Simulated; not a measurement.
**Alloy of Li2O and Li2S (16 of 32 O sites exchanged), 96 atoms**

Aim: relax the alloy cell and compare the gap by PBEsol and HSE06.

All numbers are computed with an electronic-structure code (PAW, plane waves).

### Step 1. The system as built

96 atoms (64 Li, 16 O, 16 S); a = 10.237 Å, b = 10.237 Å, c = 10.237 Å, α = 90.00°, β = 90.00°, γ = 90.00°. All atoms were shaken off their sites by about 0.02 Å along each axis.

Steps to follow: (2) PBEsol cell relaxation at the single k point (¼, ¼, ¼), on 7 threads of Arm Neoverse-V2; (3) HSE06 single point at the Γ point alone, on 7 threads of Arm Neoverse-V2.

### Step 2. PBEsol relaxation of the cell and the positions

The input, in.yaml:

```yaml
crystal:
  lattice:
    - [10.236841, 0.000000, 0.000000]
    - [0.000000, 10.236841, 0.000000]
    - [0.000000, 0.000000, 10.236841]
  atoms:
    - { symbol: Li, position: [0.373701, 0.126076, 0.122065] }
    - { symbol: Li, position: [0.370310, 0.122346, 0.625253] }
    - { symbol: Li, position: [0.372628, 0.626690, 0.125109] }
    - { symbol: Li, position: [0.378161, 0.623388, 0.626001] }
    - { symbol: Li, position: [0.874886, 0.125736, 0.125979] }
    - { symbol: Li, position: [0.875278, 0.126190, 0.623299] }
    - { symbol: Li, position: [0.877512, 0.625562, 0.124826] }
    - { symbol: Li, position: [0.874035, 0.624927, 0.622680] }
    - { symbol: Li, position: [0.127276, 0.375806, 0.124268] }
    - { symbol: Li, position: [0.123295, 0.375619, 0.626079] }
    - { symbol: Li, position: [0.122349, 0.875897, 0.124772] }
    - { symbol: Li, position: [0.122507, 0.871797, 0.629567] }
    - { symbol: Li, position: [0.627542, 0.373685, 0.126521] }
    - { symbol: Li, position: [0.621042, 0.378585, 0.623482] }
    - { symbol: Li, position: [0.622638, 0.875740, 0.125111] }
    - { symbol: Li, position: [0.626674, 0.875697, 0.622508] }
    - { symbol: Li, position: [0.125817, 0.128849, 0.375525] }
    - { symbol: Li, position: [0.124341, 0.124311, 0.876812] }
    - { symbol: Li, position: [0.128004, 0.622991, 0.371977] }
    - { symbol: Li, position: [0.124511, 0.624156, 0.874950] }
    - { symbol: Li, position: [0.626407, 0.124031, 0.372634] }
    - { symbol: Li, position: [0.625554, 0.124618, 0.872390] }
    - { symbol: Li, position: [0.623405, 0.626631, 0.374557] }
    - { symbol: Li, position: [0.622777, 0.622351, 0.875944] }
    - { symbol: Li, position: [0.125502, 0.125320, 0.126853] }
    - { symbol: Li, position: [0.125312, 0.122537, 0.626322] }
    - { symbol: Li, position: [0.124606, 0.625413, 0.123933] }
    - { symbol: Li, position: [0.126443, 0.621584, 0.622849] }
    - { symbol: Li, position: [0.627850, 0.123607, 0.125057] }
    - { symbol: Li, position: [0.624712, 0.124535, 0.626021] }
    - { symbol: Li, position: [0.624586, 0.623664, 0.125759] }
    - { symbol: Li, position: [0.624709, 0.624561, 0.626869] }
    - { symbol: Li, position: [0.372447, 0.372725, 0.375575] }
    - { symbol: Li, position: [0.377842, 0.378919, 0.879164] }
    - { symbol: Li, position: [0.373554, 0.877013, 0.373718] }
    - { symbol: Li, position: [0.372641, 0.875616, 0.874708] }
    - { symbol: Li, position: [0.874723, 0.377042, 0.371574] }
    - { symbol: Li, position: [0.871196, 0.372207, 0.876505] }
    - { symbol: Li, position: [0.876645, 0.875679, 0.377250] }
    - { symbol: Li, position: [0.873286, 0.874195, 0.874269] }
    - { symbol: Li, position: [0.374728, 0.375799, 0.126439] }
    - { symbol: Li, position: [0.372655, 0.372709, 0.622825] }
    - { symbol: Li, position: [0.372695, 0.876642, 0.125065] }
    - { symbol: Li, position: [0.373117, 0.876503, 0.624564] }
    - { symbol: Li, position: [0.877109, 0.374268, 0.129331] }
    - { symbol: Li, position: [0.873951, 0.374967, 0.625916] }
    - { symbol: Li, position: [0.877687, 0.876865, 0.123851] }
    - { symbol: Li, position: [0.877700, 0.875346, 0.622823] }
    - { symbol: Li, position: [0.372537, 0.123862, 0.373639] }
    - { symbol: Li, position: [0.374948, 0.124236, 0.877633] }
    - { symbol: Li, position: [0.374354, 0.628834, 0.372865] }
    - { symbol: Li, position: [0.372158, 0.625076, 0.876926] }
    - { symbol: Li, position: [0.872898, 0.125865, 0.377785] }
    - { symbol: Li, position: [0.872726, 0.126641, 0.873645] }
    - { symbol: Li, position: [0.878539, 0.627571, 0.373521] }
    - { symbol: Li, position: [0.874230, 0.623759, 0.875749] }
    - { symbol: Li, position: [0.129628, 0.375095, 0.373779] }
    - { symbol: Li, position: [0.124897, 0.378440, 0.873779] }
    - { symbol: Li, position: [0.126894, 0.882264, 0.375188] }
    - { symbol: Li, position: [0.126783, 0.877617, 0.875665] }
    - { symbol: Li, position: [0.624716, 0.375090, 0.377096] }
    - { symbol: Li, position: [0.621525, 0.374527, 0.873066] }
    - { symbol: Li, position: [0.626731, 0.874870, 0.376389] }
    - { symbol: Li, position: [0.623244, 0.877671, 0.876450] }
    - { symbol: O, position: [0.000968, 0.002747, 0.999354] }
    - { symbol: O, position: [0.998677, 0.999658, 0.499122] }
    - { symbol: O, position: [0.999696, 0.501041, 0.000519] }
    - { symbol: O, position: [0.999820, 0.498919, 0.496689] }
    - { symbol: O, position: [0.499106, 0.000693, 0.999287] }
    - { symbol: O, position: [0.500038, 0.000877, 0.499753] }
    - { symbol: O, position: [0.499110, 0.502205, 0.997814] }
    - { symbol: O, position: [0.252777, 0.253360, 0.996009] }
    - { symbol: O, position: [0.247885, 0.748212, 0.499070] }
    - { symbol: O, position: [0.251052, 0.000232, 0.248345] }
    - { symbol: O, position: [0.250950, 0.001880, 0.748718] }
    - { symbol: O, position: [0.248165, 0.495523, 0.248850] }
    - { symbol: O, position: [0.000819, 0.251090, 0.753493] }
    - { symbol: O, position: [0.999084, 0.747309, 0.748589] }
    - { symbol: O, position: [0.499481, 0.250147, 0.747039] }
    - { symbol: O, position: [0.500480, 0.752463, 0.254663] }
    - { symbol: S, position: [0.501667, 0.501330, 0.497354] }
    - { symbol: S, position: [0.250400, 0.251358, 0.499849] }
    - { symbol: S, position: [0.251906, 0.747375, 0.001616] }
    - { symbol: S, position: [0.747136, 0.250997, 0.998178] }
    - { symbol: S, position: [0.744988, 0.247634, 0.500785] }
    - { symbol: S, position: [0.749932, 0.752398, 0.000448] }
    - { symbol: S, position: [0.749295, 0.748531, 0.499772] }
    - { symbol: S, position: [0.251449, 0.497278, 0.749661] }
    - { symbol: S, position: [0.751866, 0.001330, 0.249095] }
    - { symbol: S, position: [0.751152, 0.001279, 0.749713] }
    - { symbol: S, position: [0.748397, 0.497998, 0.247782] }
    - { symbol: S, position: [0.749127, 0.503320, 0.751379] }
    - { symbol: S, position: [0.001032, 0.250026, 0.250601] }
    - { symbol: S, position: [0.998797, 0.746817, 0.249487] }
    - { symbol: S, position: [0.499471, 0.250032, 0.251128] }
    - { symbol: S, position: [0.495815, 0.746476, 0.749739] }
  symmetry: { detect: false }
kpoints:
  mp_grid: { grid: [1, 1, 1], shift: [0.25, 0.25, 0.25] }
hamiltonian:
  xc: pbesol
scf:
  occupations: { method: fermi_dirac, width: 0.01 }
relax:
  f_tol: 0.03
  max_steps: 80
  escape_saddle: false
  adjacent_minimum: "off"
  cell: { fix: [shape] }
output:
  forces: true
  eigenvalues: true
  populations: true
```

Launch:

```bash
$ dft run in.yaml --threads 7 --pin off --max-ram 13300MiB --runs-dir r --events-out ev --progress --plain
```

The log of this run was not kept. Its report gave:

| item | value |
| --- | --- |
| plane waves | 21631 |
| k points | 1 |
| bands | 288 |
| electrons | 384 |
| SCF iterations of the last step | 8 |
| free energy (eV) | -36229.7120 |
| E at zero smearing (eV) | -36229.7120 |
| Fermi energy (eV) | 4.909 |
| largest force (eV/Å) | 0.002 on atom 69 |
| pressure (GPa) | 0.01 |

Run time: 6.3 min. Hardware: 7 threads of Arm Neoverse-V2, shared host; peak memory 2.1 GiB.

Recorded steps of the relaxation, one in 2 (solves on a freshly chosen basis count as rows, and their energies jump a little):

| accepted step | energy change (eV) | largest force component (eV/Å) | SCF cycles | pressure (GPa) |
| --- | --- | --- | --- | --- |
| 1 | 0.000 | 1.675 | 7 | 4.18 |
| 3 | -9.323 | 0.165 | 6 | 0.57 |
| 5 | -9.602 | 0.107 | 7 | 0.02 |
| 7 | -9.823 | 0.114 | 6 | 0.10 |
| 9 | -10.076 | 0.116 | 6 | 0.06 |
| 11 | -10.358 | 0.132 | 6 | -0.02 |
| 13 | -10.594 | 0.117 | 6 | -0.02 |
| 15 | -10.880 | 0.164 | 6 | -0.04 |
| 17 | -11.217 | 0.088 | 6 | 0.01 |
| 19 | -11.402 | 0.121 | 6 | -0.02 |
| 21 | -11.529 | 0.113 | 6 | -0.02 |
| 23 | -11.688 | 0.160 | 6 | 0.00 |
| 25 | -11.811 | 0.165 | 6 | 0.00 |
| 27 | -11.920 | 0.114 | 6 | 0.00 |
| 29 | -11.999 | 0.036 | 6 | 0.00 |
| 31 | -12.052 | 0.008 | 6 | 0.07 |
| 33 | -12.051 | 0.002 | 8 | 0.01 |

Largest shifts, less the median shift:

| atom | shift (Å) | dx | dy | dz |
| --- | --- | --- | --- | --- |
| Li31 | 2.144 | -0.159 | -2.116 | -0.309 |
| Li13 | 2.100 | 1.250 | -1.318 | 1.053 |
| Li8 | 1.845 | -0.695 | 1.028 | 1.365 |
| Li46 | 1.613 | -0.590 | 1.237 | -0.850 |
| Li38 | 1.491 | -0.398 | -0.795 | -1.196 |
| Li28 | 1.289 | -1.235 | -0.198 | 0.310 |
| Li56 | 1.171 | -0.236 | -0.967 | 0.618 |
| Li12 | 1.159 | 0.473 | -0.864 | 0.611 |

|  | before | after | change |
| --- | --- | --- | --- |
| a (Å) | 10.237 | 10.347 | +1.08 % |
| b (Å) | 10.237 | 10.347 | +1.08 % |
| c (Å) | 10.237 | 10.347 | +1.08 % |
| volume (Å³/atom) | 11.174 | 11.541 | +3.28 % |

Bond lengths by pair after relaxation (within a distance cut, which drops stretched bonds):

| pair | count | mean (Å) | spread (Å) | least | most |
| --- | --- | --- | --- | --- | --- |
| Li–O | 104 | 2.000 | 0.090 | 1.843 | 2.303 |
| Li–S | 134 | 2.432 | 0.092 | 2.267 | 2.766 |

At the single k point (¼, ¼, ¼) the filled levels end at 3.088 eV and the empty ones begin at 6.729 eV, a spacing of 3.64 eV.

[end of part 1 of 2]
